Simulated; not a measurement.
# InRu2: a trial structure relaxed, part 2 of 3

Aim: relax InRu2 from this start, AlB2 type (P6/mmm, No. 191), and see where it ends.

DFT r2SCAN, scalar-relativistic, plane waves, PAW. Earlier steps stand in the parts before.

### Step 3. Rough relaxation on the coarse mesh

Input file input.yaml:

```yaml
crystal:
  lattice:
    - [3.6912171326, 0.0, 0.0]
    - [-1.8456085663, 3.1966878077, 0.0]
    - [0.0, 0.0, 3.9855334488]
  atoms:
    - { symbol: In, position: [0.0, 0.0, 0.0] }
    - { symbol: Ru, position: [0.3333333333, 0.6666666667, 0.5] }
    - { symbol: Ru, position: [0.6666666667, 0.3333333333, 0.5] }
basis:
  ecutwfc: 500
kpoints:
  mp_grid: { grid: [6, 6, 4] }
hamiltonian:
  xc: r2scan
scf:
  occupations: { method: gaussian, width: 0.1 }
  lower_state_search: "off"
output:
  forces: true
  stress: true
  eigenvalues: true
relax:
  adjacent_minimum: "off"
  f_tol: 0.04
  max_steps: 70
  cell: { stress_tol: 0.4 }
```

The run is started by

```sh
dft run input.yaml --threads 1 --pin off --max-ram 2560MiB --backend cpu --events-out ev --progress --plain --runs-dir out
```

Output:

```text
Warning: RAYON_NUM_THREADS=1 ignored (pool sized by the plan → 1); use --threads N
Engine: dft, aarch64-unknown-linux-gnu
Pseudopotentials: kind: paw
Pseudopotential: In, paw, valence charge 13, recommended cutoff 500 eV (meta_gga), In.paw
Pseudopotential: Ru, paw, valence charge 16, recommended cutoff 500 eV (meta_gga), Ru.paw
Functional definition: r2SCAN
  parameter k0 = 0.174
  parameter k1 = 0.065
  parameter a1 = 4.9479
  exchange = r2scan_x(k0 = k0, k1 = k1, a1 = a1)
  correlation = r2scan_c
Crystal: 3 atoms, lattice volume = 47.028 Å³
Basis set: ecut = 500 eV, 1203 PW (Γ), exchange–correlation on 108×108×120 points (64 copies of the dense FFT grid, shifted against one another)
Bands: 27, of which v1, the nominal top of the filled ones, is band 23 counted from 1 (22 counted from 0)
Symmetry: 24 space group operations
Space group: P6/mmm (ITA 191), of the structure as read, at distance tolerance 3.6e-5 Å
k-points: 21 of 144
Non-local potential: In, projectors of the file, l = 0: 2, l = 1: 2, l = 2: 2, l = 3: 2
Non-local potential: Ru, projectors of the file, l = 0: 3, l = 1: 2, l = 2: 2, l = 3: 1
PAW form: soft (Blöchl's): semilocal exchange-correlation on the pseudo side does not see the compensation charge
PAW frozen core: In, regenerated for the run's functional (the file was generated under x = pbe(κ = 0.804, μ = 0.2195149727645171), c = pbe(β = 0.06672455060314922))
PAW frozen core: Ru, regenerated for the run's functional (the file was generated under x = pbe(κ = 0.804, μ = 0.2195149727645171), c = pbe(β = 0.06672455060314922))
PAW one-centre angular grid: In, 590 points (default); XC on 289 of its mesh's 2783 points in the sphere
PAW one-centre angular grid: Ru, 590 points (default); XC on 160 Gauss nodes
Initial density: superposition of atomic densities (neutral atoms: chi_scale 0, normalization atom), corrected by the library's trained network
Initial wavefunctions: pseudopotential atomic-orbital guess
Functional: x = r2scan, c = r2scan; τ floored in thin density (d = 2e-4 eV/Å³)
SCF iter   1: F=-17389.472359 eV  HF=-17389.501285 eV  |F-HF|=2.89e-2  |Δ(HF+E_count)|=         —  Δρ=1.97e-2  dr2=1.27e-1  dr2_τ=9.06e-2  ethr=1.77e-3  ⟨swp⟩=5.7  Hψ=2365  notcnv=0
preconditioner: auto → Kerker (q_TF=auto, 2.708 Å⁻¹)  [metal: Δε(μ)=0.093 eV  Ē_g=10.713 eV  σ=0.100 eV  W_gap=0.42  n_scr=20 (ndim 8)  ℏωp=29.2 eV  f_vac=0.000  D(μ)=2.51/eV (n_scr^D=20)]
SCF iter   2: F=-17389.491005 eV  HF=-17389.497763 eV  |F-HF|=6.76e-3  |Δ(HF+E_count)|=   3.52e-3  Δρ=1.26e-2  dr2=5.60e-2  dr2_τ=1.61e-3  ethr=2.82e-4  ⟨swp⟩=1.9  Hψ=853  notcnv=0  defer=3
SCF iter   3: F=-17389.501062 eV  HF=-17389.500886 eV  |F-HF|=1.76e-4  |Δ(HF+E_count)|=   3.12e-3  Δρ=2.59e-3  dr2=2.12e-3  dr2_τ=3.03e-4  ethr=1.25e-4  ⟨swp⟩=2.0  Hψ=1169  notcnv=0  defer=3
SCF iter   4: F=-17389.501359 eV  HF=-17389.501405 eV  |F-HF|=4.68e-5  |Δ(HF+E_count)|=   5.20e-4  Δρ=8.20e-4  dr2=4.65e-4  dr2_τ=3.58e-5  ethr=4.72e-6  ⟨swp⟩=2.3  Hψ=1089  notcnv=0  defer=3
SCF iter   5: F=-17389.501495 eV  HF=-17389.501487 eV  |F-HF|=8.04e-6  |Δ(HF+E_count)|=   8.12e-5  Δρ=2.18e-4  dr2=2.98e-5  dr2_τ=2.49e-6  ethr=1.03e-6  ⟨swp⟩=2.0  Hψ=937  notcnv=0  defer=3
SCF iter   6: F=-17389.501504 eV  HF=-17389.501502 eV  |F-HF|=1.38e-6  |Δ(HF+E_count)|=   1.55e-5  Δρ=9.53e-5  dr2=4.78e-6  dr2_τ=1.77e-7  ethr=6.62e-8  ⟨swp⟩=2.0  Hψ=982  notcnv=0  defer=3
SCF iter   7: F=-17389.501505 eV  HF=-17389.501505 eV  |F-HF|=9.58e-8  |Δ(HF+E_count)|=   2.68e-6  Δρ=3.21e-5  dr2=7.84e-7  dr2_τ=1.32e-8  ethr=1.06e-8  ⟨swp⟩=2.0  Hψ=772  notcnv=0  defer=3
SCF iter   8: F=-17389.501505 eV  HF=-17389.501505 eV  |F-HF|=6.62e-9  |Δ(HF+E_count)|=   4.44e-7  Δρ=9.10e-6  dr2=4.43e-8  dr2_τ=7.87e-10  ethr=2.22e-10  ⟨swp⟩=4.6  Hψ=2545  notcnv=0
SCF 1 converged in 8 iterations: F = -17389.501505 eV  dr2 = 4.43e-8
relax step   1: F+E_penalty+E_count = -17389.50150536 eV  Δ(F+E_penalty+E_count) = +0.000e0 eV  max|allowed force component| = 2.467e-17 eV/Å  Δτ_max = 0.0000 Å  P = +57.382 GPa  Ω = 47.028 Å³  (8 SCF iters, dr2 threshold 1.00e-7 eV, accepted)
Crystal: 3 atoms, lattice volume = 52.212 Å³
Basis set: ecut = 500 eV, 1317 PW (Γ), exchange–correlation on 108×108×120 points (64 copies of the dense FFT grid, shifted against one another)
Initial density: handed on by an earlier stage of this run
Initial wavefunctions: those handed on with the density
iter 1 solved again at ethr=3.23e-5 eV; its pass at ethr=3.10e-3 eV (dr2=1.45e-2 eV) is discarded
SCF iter   1: F=-17390.994995 eV  HF=-17390.201838 eV  |F-HF|=7.93e-1  |Δ(HF+E_count)|=         —  Δρ=6.14e-3  dr2=1.46e-2  dr2_τ=8.12e-1  ethr=3.23e-5  ⟨swp⟩=1.0  Hψ=3439  notcnv=0
preconditioner: auto → Resta (q_TF=auto, 2.662 Å⁻¹)  ε∞=8.7  [insulator: Δε(μ)=0.167 eV  Ē_g=9.982 eV  σ=0.100 eV  W_gap=0.65  n_scr=20 (ndim 8)  ℏωp=27.7 eV  f_vac=0.000  D(μ)=1.50/eV (n_scr^D=8)  ε∞_Penn≈8.7]
SCF iter   2: F=-17391.013082 eV  HF=-17391.036663 eV  |F-HF|=2.36e-2  |Δ(HF+E_count)|=   8.35e-1  Δρ=7.87e-3  dr2=3.46e-2  dr2_τ=3.85e-3  ethr=3.23e-5  ⟨swp⟩=2.7  Hψ=1243  notcnv=0  recentre
preconditioner: auto → Kerker (q_TF=auto, 2.662 Å⁻¹)  [metal: Δε(μ)=0.101 eV  Ē_g=10.049 eV  σ=0.100 eV  W_gap=0.45  n_scr=20 (ndim 8)  ℏωp=27.7 eV  f_vac=0.000  D(μ)=1.84/eV (n_scr^D=20)]
SCF iter   3: F=-17391.025612 eV  HF=-17391.030870 eV  |F-HF|=5.26e-3  |Δ(HF+E_count)|=   5.79e-3  Δρ=5.57e-3  dr2=1.39e-2  dr2_τ=1.33e-3  ethr=3.23e-5  ⟨swp⟩=1.1  Hψ=822  notcnv=0
SCF iter   4: F=-17391.031088 eV  HF=-17391.028336 eV  |F-HF|=2.75e-3  |Δ(HF+E_count)|=   2.53e-3  Δρ=3.87e-3  dr2=4.26e-3  dr2_τ=4.75e-4  ethr=3.09e-5  ⟨swp⟩=1.6  Hψ=693  notcnv=0
SCF iter   5: F=-17391.031178 eV  HF=-17391.030625 eV  |F-HF|=5.53e-4  |Δ(HF+E_count)|=   2.29e-3  Δρ=3.31e-3  dr2=3.94e-3  dr2_τ=2.77e-4  ethr=9.46e-6  ⟨swp⟩=2.0  Hψ=1081  notcnv=0
SCF iter   6: F=-17391.022018 eV  HF=-17391.036298 eV  |F-HF|=1.43e-2  |Δ(HF+E_count)|=   5.67e-3  Δρ=5.94e-3  dr2=2.01e-2  dr2_τ=8.45e-4  ethr=8.76e-6  ⟨swp⟩=2.0  Hψ=1081  notcnv=0  recentre
SCF iter   7: F=-17391.029706 eV  HF=-17391.033877 eV  |F-HF|=4.17e-3  |Δ(HF+E_count)|=   2.42e-3  Δρ=3.20e-3  dr2=5.87e-3  dr2_τ=2.55e-4  ethr=8.76e-6  ⟨swp⟩=2.0  Hψ=844  notcnv=0
SCF iter   8: F=-17391.032810 eV  HF=-17391.032807 eV  |F-HF|=2.99e-6  |Δ(HF+E_count)|=   1.07e-3  Δρ=1.28e-4  dr2=1.24e-5  dr2_τ=4.00e-6  ethr=8.76e-6  ⟨swp⟩=2.5  Hψ=1122  notcnv=0
SCF iter   9: F=-17391.032802 eV  HF=-17391.032830 eV  |F-HF|=2.82e-5  |Δ(HF+E_count)|=   2.30e-5  Δρ=2.44e-4  dr2=3.72e-5  dr2_τ=2.05e-6  ethr=2.75e-8  ⟨swp⟩=2.1  Hψ=1067  notcnv=0
SCF iter  10: F=-17391.032818 eV  HF=-17391.032825 eV  |F-HF|=6.91e-6  |Δ(HF+E_count)|=   5.22e-6  Δρ=1.23e-4  dr2=9.03e-6  dr2_τ=3.64e-7  ethr=2.75e-8  ⟨swp⟩=2.0  Hψ=759  notcnv=0
SCF iter  11: F=-17391.032823 eV  HF=-17391.032823 eV  |F-HF|=2.97e-8  |Δ(HF+E_count)|=   1.89e-6  Δρ=9.14e-6  dr2=4.65e-8  dr2_τ=1.40e-9  ethr=6.67e-10  ⟨swp⟩=4.7  Hψ=2508  notcnv=0
SCF 2 converged in 11 iterations: F = -17391.032823 eV  dr2 = 4.65e-8
relax step   2: F+E_penalty+E_count = -17391.03282264 eV  Δ(F+E_penalty+E_count) = -1.531e0 eV  max|allowed force component| = 3.947e-16 eV/Å  Δτ_max = 0.0000 Å  P = +20.016 GPa  Ω = 52.212 Å³  energy of the carried Pulay correction = -3.096e-3 eV  (11 SCF iters, dr2 threshold 3.00e-7 eV, accepted)
Crystal: 3 atoms, lattice volume = 53.812 Å³
Basis set: ecut = 500 eV, 1365 PW (Γ), exchange–correlation on 108×108×120 points (64 copies of the dense FFT grid, shifted against one another)
iter 1 solved again at ethr=2.61e-5 eV; its pass at ethr=3.10e-3 eV (dr2=1.18e-2 eV) is discarded
SCF iter   1: F=-17391.467082 eV  HF=-17391.165151 eV  |F-HF|=3.02e-1  |Δ(HF+E_count)|=         —  Δρ=5.91e-3  dr2=1.11e-2  dr2_τ=3.41e-1  ethr=2.61e-5  ⟨swp⟩=2.0  Hψ=3433  notcnv=0
preconditioner: auto → Resta (q_TF=auto, 2.648 Å⁻¹)  ε∞=8.9  [insulator: Δε(μ)=0.096 eV  Ē_g=9.675 eV  σ=0.100 eV  W_gap=0.50  n_scr=20 (ndim 8)  ℏωp=27.3 eV  f_vac=0.000  D(μ)=2.63/eV (n_scr^D=20)  ε∞_Penn≈8.9]
SCF iter   2: F=-17391.484919 eV  HF=-17391.486835 eV  |F-HF|=1.92e-3  |Δ(HF+E_count)|=   3.22e-1  Δρ=5.13e-3  dr2=1.31e-2  dr2_τ=3.34e-4  ethr=2.46e-5  ⟨swp⟩=2.5  Hψ=1242  notcnv=0
preconditioner: auto → Kerker (q_TF=auto, 2.648 Å⁻¹)  [metal: Δε(μ)=0.010 eV  Ē_g=9.681 eV  σ=0.100 eV  W_gap=0.06  n_scr=20 (ndim 8)  ℏωp=27.3 eV  f_vac=0.000  D(μ)=3.63/eV (n_scr^D=28)]
SCF iter   3: F=-17391.490020 eV  HF=-17391.488271 eV  |F-HF|=1.75e-3  |Δ(HF+E_count)|=   1.44e-3  Δρ=2.33e-3  dr2=2.02e-3  dr2_τ=1.93e-4  ethr=2.46e-5  ⟨swp⟩=2.2  Hψ=881  notcnv=0
SCF iter   4: F=-17391.490325 eV  HF=-17391.490155 eV  |F-HF|=1.70e-4  |Δ(HF+E_count)|=   1.88e-3  Δρ=1.01e-3  dr2=5.66e-4  dr2_τ=2.81e-5  ethr=4.48e-6  ⟨swp⟩=2.0  Hψ=854  notcnv=0
SCF iter   5: F=-17391.490522 eV  HF=-17391.490511 eV  |F-HF|=1.17e-5  |Δ(HF+E_count)|=   3.56e-4  Δρ=1.85e-4  dr2=9.84e-6  dr2_τ=1.37e-6  ethr=1.26e-6  ⟨swp⟩=2.0  Hψ=887  notcnv=0
SCF iter   6: F=-17391.490533 eV  HF=-17391.490533 eV  |F-HF|=4.27e-7  |Δ(HF+E_count)|=   2.20e-5  Δρ=4.62e-5  dr2=1.02e-6  dr2_τ=7.74e-8  ethr=2.19e-8  ⟨swp⟩=2.0  Hψ=1036  notcnv=0
SCF iter   7: F=-17391.490533 eV  HF=-17391.490533 eV  |F-HF|=2.80e-7  |Δ(HF+E_count)|=   8.70e-7  Δρ=3.54e-5  dr2=7.62e-7  dr2_τ=3.41e-8  ethr=6.67e-10  ⟨swp⟩=6.5  Hψ=2645  notcnv=0
SCF iter   8: F=-17391.490533 eV  HF=-17391.490533 eV  |F-HF|=1.20e-7  |Δ(HF+E_count)|=   3.08e-8  Δρ=2.22e-5  dr2=2.78e-7  dr2_τ=1.14e-8  ethr=6.67e-10  ⟨swp⟩=3.2  Hψ=1922  notcnv=0
SCF 3 converged in 8 iterations: F = -17391.490533 eV  dr2 = 2.78e-7
relax step   3: F+E_penalty+E_count = -17391.49053332 eV  Δ(F+E_penalty+E_count) = -4.577e-1 eV  max|allowed force component| = 1.665e-16 eV/Å  Δτ_max = 0.0000 Å  P = +5.938 GPa  Ω = 53.812 Å³  energy of the carried Pulay correction = -4.088e-3 eV  (8 SCF iters, dr2 threshold 3.00e-7 eV, accepted)
[... from here on, the SCF cycles and remarks between the steps are left out ...]
relax step   4: F+E_penalty+E_count = -17391.61445203 eV  Δ(F+E_penalty+E_count) = -1.239e-1 eV  max|allowed force component| = 8.018e-17 eV/Å  Δτ_max = 0.0000 Å  P = +0.913 GPa  Ω = 53.910 Å³  energy of the carried Pulay correction = -4.218e-3 eV  (7 SCF iters, dr2 threshold 3.00e-7 eV, accepted)
relax step   5: F+E_penalty+E_count = -17391.79678816 eV  Δ(F+E_penalty+E_count) = -1.823e-1 eV  max|allowed force component| = 5.551e-17 eV/Å  Δτ_max = 0.0000 Å  P = -1.857 GPa  Ω = 52.946 Å³  energy of the carried Pulay correction = -3.784e-3 eV  (7 SCF iters, dr2 threshold 3.00e-7 eV, accepted)
relax step   6: F+E_penalty+E_count = -17392.04417837 eV  Δ(F+E_penalty+E_count) = -2.474e-1 eV  max|allowed force component| = 1.850e-17 eV/Å  Δτ_max = 0.0000 Å  P = -2.385 GPa  Ω = 51.412 Å³  energy of the carried Pulay correction = -3.012e-3 eV  (7 SCF iters, dr2 threshold 3.00e-7 eV, accepted)
relax step   7: F+E_penalty+E_count = -17392.28060293 eV  Δ(F+E_penalty+E_count) = -2.364e-1 eV  max|allowed force component| = 4.626e-18 eV/Å  Δτ_max = 0.0000 Å  P = -1.431 GPa  Ω = 49.662 Å³  energy of the carried Pulay correction = -2.083e-3 eV  (7 SCF iters, dr2 threshold 3.00e-7 eV, accepted)
relax step   8: F+E_penalty+E_count = -17392.40171365 eV  Δ(F+E_penalty+E_count) = -1.211e-1 eV  max|allowed force component| = 9.252e-18 eV/Å  Δτ_max = 0.0000 Å  P = +1.986 GPa  Ω = 47.731 Å³  energy of the carried Pulay correction = -1.002e-3 eV  (6 SCF iters, dr2 threshold 3.00e-7 eV, accepted)
relax step   9: F+E_penalty+E_count = -17392.39960923 eV  Δ(F+E_penalty+E_count) = +2.104e-3 eV  max|allowed force component| = 9.252e-18 eV/Å  Δτ_max = 0.0000 Å  P = -4.694 GPa  Ω = 48.719 Å³  energy of the carried Pulay correction = -1.672e-3 eV  (7 SCF iters, dr2 threshold 3.00e-7 eV, rejected (line search))
relax step  10: F+E_penalty+E_count = -17392.42130556 eV  Δ(F+E_penalty+E_count) = -1.959e-2 eV  max|allowed force component| = 1.272e-17 eV/Å  Δτ_max = 0.0000 Å  P = +0.220 GPa  Ω = 47.774 Å³  energy of the carried Pulay correction = -1.064e-3 eV  (7 SCF iters, accepted)
relax step  11: F+E_penalty+E_count = -17392.42175371 eV  Δ(F+E_penalty+E_count) = -4.481e-4 eV  max|allowed force component| = 9.252e-18 eV/Å  Δτ_max = 0.0000 Å  P = +0.276 GPa  Ω = 47.666 Å³  energy of the carried Pulay correction = -1.010e-3 eV  (5 SCF iters, dr2 threshold 3.00e-7 eV, accepted)
relax step  12: F+E_penalty+E_count = -17392.42196031 eV  Δ(F+E_penalty+E_count) = -2.066e-4 eV  max|allowed force component| = 4.626e-18 eV/Å  Δτ_max = 0.0000 Å  P = +0.010 GPa  Ω = 47.763 Å³  energy of the carried Pulay correction = -1.065e-3 eV  (5 SCF iters, dr2 threshold 3.00e-7 eV, accepted)
Basis set: ecut = 500 eV, 1217 PW (Γ), exchange–correlation on 128×128×96 points (64 copies of the dense FFT grid, shifted against one another)
Initial wavefunctions: pseudopotential atomic-orbital guess (no wavefunctions were taken with the density)
iter 1 solved again at ethr=1.46e-7 eV; its pass at ethr=3.10e-3 eV (dr2=6.56e-5 eV) is discarded
SCF iter   1: F=-17392.431756 eV  HF=-17392.430220 eV  |F-HF|=1.54e-3  |Δ(HF+E_count)|=         —  Δρ=1.28e-3  dr2=6.18e-5  dr2_τ=3.51e-4  ethr=1.46e-7  ⟨swp⟩=3.1  Hψ=3757  notcnv=0
preconditioner: auto → none  [metal: Δε(μ)=0.092 eV  Ē_g=9.938 eV  σ=0.100 eV  W_gap=0.48  n_scr=8 (ndim 8)  ℏωp=28.9 eV  f_vac=0.000  D(μ)=3.30/eV (n_scr^D=32)]
SCF iter   2: F=-17392.431774 eV  HF=-17392.431342 eV  |F-HF|=4.32e-4  |Δ(HF+E_count)|=   1.12e-3  Δρ=6.15e-4  dr2=1.40e-5  dr2_τ=6.41e-5  ethr=1.37e-7  ⟨swp⟩=3.0  Hψ=1163  notcnv=0
SCF iter   3: F=-17392.431782 eV  HF=-17392.431775 eV  |F-HF|=7.18e-6  |Δ(HF+E_count)|=   4.33e-4  Δρ=1.58e-4  dr2=8.76e-6  dr2_τ=2.68e-6  ethr=3.11e-8  ⟨swp⟩=2.0  Hψ=1086  notcnv=0
SCF iter   4: F=-17392.431784 eV  HF=-17392.431781 eV  |F-HF|=2.73e-6  |Δ(HF+E_count)|=   6.02e-6  Δρ=5.34e-5  dr2=4.05e-7  dr2_τ=4.20e-7  ethr=1.95e-8  ⟨swp⟩=2.0  Hψ=843  notcnv=0
SCF iter   5: F=-17392.431784 eV  HF=-17392.431784 eV  |F-HF|=1.46e-7  |Δ(HF+E_count)|=   2.94e-6  Δρ=1.49e-5  dr2=2.94e-8  dr2_τ=1.71e-8  ethr=9.00e-10  ⟨swp⟩=2.3  Hψ=914  notcnv=0
SCF iter   6: F=-17392.431784 eV  HF=-17392.431784 eV  |F-HF|=4.77e-10  |Δ(HF+E_count)|=   1.61e-7  Δρ=2.25e-6  dr2=1.10e-9  dr2_τ=2.25e-10  ethr=4.27e-12  ⟨swp⟩=3.4  Hψ=2642  notcnv=0
SCF 13 converged in 6 iterations: F = -17392.431784 eV  dr2 = 1.10e-9
relax step  13: F+E_penalty+E_count = -17392.43178432 eV  Δ(F+E_penalty+E_count) = -9.824e-3 eV  max|allowed force component| = 1.388e-17 eV/Å  Δτ_max = 0.0000 Å  P = +0.163 GPa  Ω = 47.763 Å³  stress off target by 2.82e-1 GPa  SCF on the basis re-selected at this cell (its energy is not comparable with the rows above)  (6 SCF iters)
basis re-selected at this cell: Δ(F+E_penalty+E_count) = -9.824e-3 eV, ΔP = +0.153 GPa vs the last step (what re-selecting the basis moved, of the pressure what is left beyond the Pulay correction that the steps carried, after the strain that the cell walked since its last selection, with what the two solves' SCF thresholds leave and, on support functions, any second-order correction that the steps lacked; it is no measure of the basis error at this ecutwfc). The dense FFT grid was sized anew with the basis: this SCF ran on 32×32×24 points, the steps before it on 27×27×30, so part of this shift can come from that change (see relax.cell in the input reference). This SCF's stress stands 2.82e-1 GPa from its target on what of the cell is left free (relax.cell.stress_tol is 4.00e-1 GPa) and its largest allowed force component is 1.39e-17 eV/Å (relax.f_tol is 4.00e-2 eV/Å): within both
SCF converged after 6 iterations
Free energy (F): -17392.431784 eV
Harris-Foulkes:  -17392.431784 eV  (|F-HF|=4.77e-10)
Internal energy: -17392.415219 eV  (E = F + TS)
E sigma→0 (E₀):  -17392.423501 eV
Entropy (-TS):   -0.016566 eV (-5.522 meV/atom)
Fermi energy:    19.008618 eV
--- Per-component energies (eV) ---
  E_band       = -180.821130
  E_kinetic    = 1276.799613
  E_local      = -3723.946565  (includes V_loc(G=0)·N_el)
  E_nonlocal   = 1058.515822
  E_hartree    = 1289.040572
  E_xc         = -569.126272
  E_vxc        = -640.197969  (∫ρ·V_xc dr)
  E_paw        = -11145.780091  (= ΣΔE_a)
  E_vpaw       = -775.118435  (= ΣTr[D̂ρ^β])
  E_aug_tail   = 0.000190  (compensation charges beyond the density's cutoff)
  E_vtau       = 45.043848  (kinetic-family band-sum trace: ∫τ·v_τ [+ j·A + Jᵃ·Aᵃ] dr)
  E_ewald      = -5578.262122
  E_core_change = 0.343635  (= ΣΔE_core)
  E_smearing   = -0.016566  (= −TS)
  E_closure    = 0.000000  (closes the sum)
  Σ components = -17392.431784   (vs F -17392.431784, Δ=0.00e0)
--- Forces (eV/Å), atoms counted from 1 ---
  atom   1  In    -0.00000000    -0.00000000     0.00000000
  atom   2  Ru     0.00000000     0.00000000     0.00000000
  atom   3  Ru    -0.00000000    -0.00000000    -0.00000000
  max |Σ_I F_I| component: 1.16e-18 eV/Å
--- Stress (GPa, compression-positive) ---
        0.281887      -0.000000      -0.000000
       -0.000000       0.281887       0.000000
       -0.000000       0.000000      -0.075770
  P = ⅓ Tr σ = 0.1627 GPa (1.627 kbar)
--- Band table (eV; the first three rows and the last of 21) ---
  k-point 0: bands = ["-55.7353", "-55.5367", "-25.3177", "-25.3177", "-24.6656", "-24.6236", "-24.6236", "-24.5064", "3.3289", "3.9467", "3.9467", "4.1147", "4.1147", "8.9391", "14.8395", "14.9676", "14.9676", "16.5748", "16.5748", "16.5801", "17.6431", "17.6431", "19.5981", "19.5981", "22.9169", "24.7117", "24.7117"]
  k-point 1: bands = ["-55.7215", "-55.5239", "-25.2997", "-25.2997", "-24.8263", "-24.6487", "-24.6111", "-24.6111", "3.8257", "3.8586", "3.8586", "3.9461", "3.9461", "10.2022", "15.5805", "15.7058", "15.7058", "16.0715", "16.0715", "17.0642", "17.0642", "18.4239", "18.5885", "18.5885", "23.3515", "23.6228", "25.9172"]
  k-point 2: bands = ["-55.7076", "-55.5111", "-25.2816", "-25.2816", "-24.9841", "-24.7887", "-24.5987", "-24.5987", "3.6199", "3.6199", "3.9442", "3.9442", "4.3262", "12.8570", "14.6264", "15.3086", "15.3086", "17.0590", "17.0590", "17.0629", "17.0629", "17.1455", "17.1455", "20.6798", "21.1264", "26.6235", "26.6235"]
  k-point 20: bands = ["-55.6100", "-55.6100", "-25.3680", "-24.9426", "-24.9426", "-24.8864", "-24.8864", "-24.5067", "3.6307", "3.6307", "4.0214", "4.0214", "4.3360", "12.8535", "13.6461", "14.9841", "14.9841", "16.0419", "16.0419", "18.3769", "18.7652", "19.4833", "19.4833", "20.8662", "21.1399", "22.5359", "22.5359"]
--- Relaxed structure (12 steps of the walk, 11 accepted, 1 SCFs on fresh bases) ---
  F+E_penalty+E_count = -17392.43178432 eV   max|allowed force component| = 1.388e-17 eV/Å   (the final SCF, on the basis selected at the relaxed cell)
  cell:  # Å, volume = 47.7629 Å³
    - [4.37816463763945, -6.0398278347084604e-33, 8.862790844409155e-34]
    - [-2.189082318819725, 3.7916017981464547, 1.433069840369567e-33]
    - [9.569458552907894e-34, 2.3392009795997078e-33, 2.877241041756442]
  atoms:
    - { symbol: In, position: [1.8556942202081274e-34, 2.137955537414332e-34, 3.2944368572595385e-83] }
    - { symbol: Ru, position: [0.33333333333333337, 0.6666666666666667, 0.5000000000000001] }
    - { symbol: Ru, position: [0.6666666666666666, 0.33333333333333337, 0.5000000000000001] }
```

Wall time 69 s (1 thread of Arm Neoverse V1, shared host); peak memory 0.44 GiB.

The steps of the relaxation:

| step | E - E(step 1) (eV/cell) | largest force component (eV/Å) | pressure (GPa) | volume (Å³) |
| --- | --- | --- | --- | --- |
| 1 | 0.0000 | 0.0000 | 57.38 | 47.03 |
| 2 | -1.5313 | 0.0000 | 20.02 | 52.21 |
| 3 | -1.9890 | 0.0000 | 5.94 | 53.81 |
| 4 | -2.1129 | 0.0000 | 0.91 | 53.91 |
| 5 | -2.2953 | 0.0000 | -1.86 | 52.95 |
| 6 | -2.5427 | 0.0000 | -2.39 | 51.41 |
| 7 | -2.7791 | 0.0000 | -1.43 | 49.66 |
| 8 | -2.9002 | 0.0000 | 1.99 | 47.73 |
| 9 | -2.8981 | 0.0000 | -4.69 | 48.72 |
| 10 | -2.9198 | 0.0000 | 0.22 | 47.77 |
| 11 | -2.9202 | 0.0000 | 0.28 | 47.67 |
| 12 | -2.9205 | 0.0000 | 0.01 | 47.76 |
| 13 | -2.9303 | 0.0000 | 0.16 | 47.76 |

Step 1 is the start. Step 13 repeats the geometry before it on a plane-wave basis chosen anew for that cell, so its energy need not be comparable with the rows above. Step 9 was tried and not accepted.

|  | before | after | change |
| --- | --- | --- | --- |
| a (Å) | 3.691 | 4.378 | +18.6 % |
| b (Å) | 3.691 | 4.378 | +18.6 % |
| c (Å) | 3.986 | 2.877 | -27.8 % |
| volume (Å³/atom) | 15.68 | 15.92 | +1.6 % |
| shortest distance (Å) | 2.131 | 2.528 | +18.6 % |
| space group (0.01 Å) | P6/mmm | P6/mmm | same |

Forces and stress were held to the start's 24 operations: a distortion of lower symmetry was not tested.

[end of part 2 of 3]
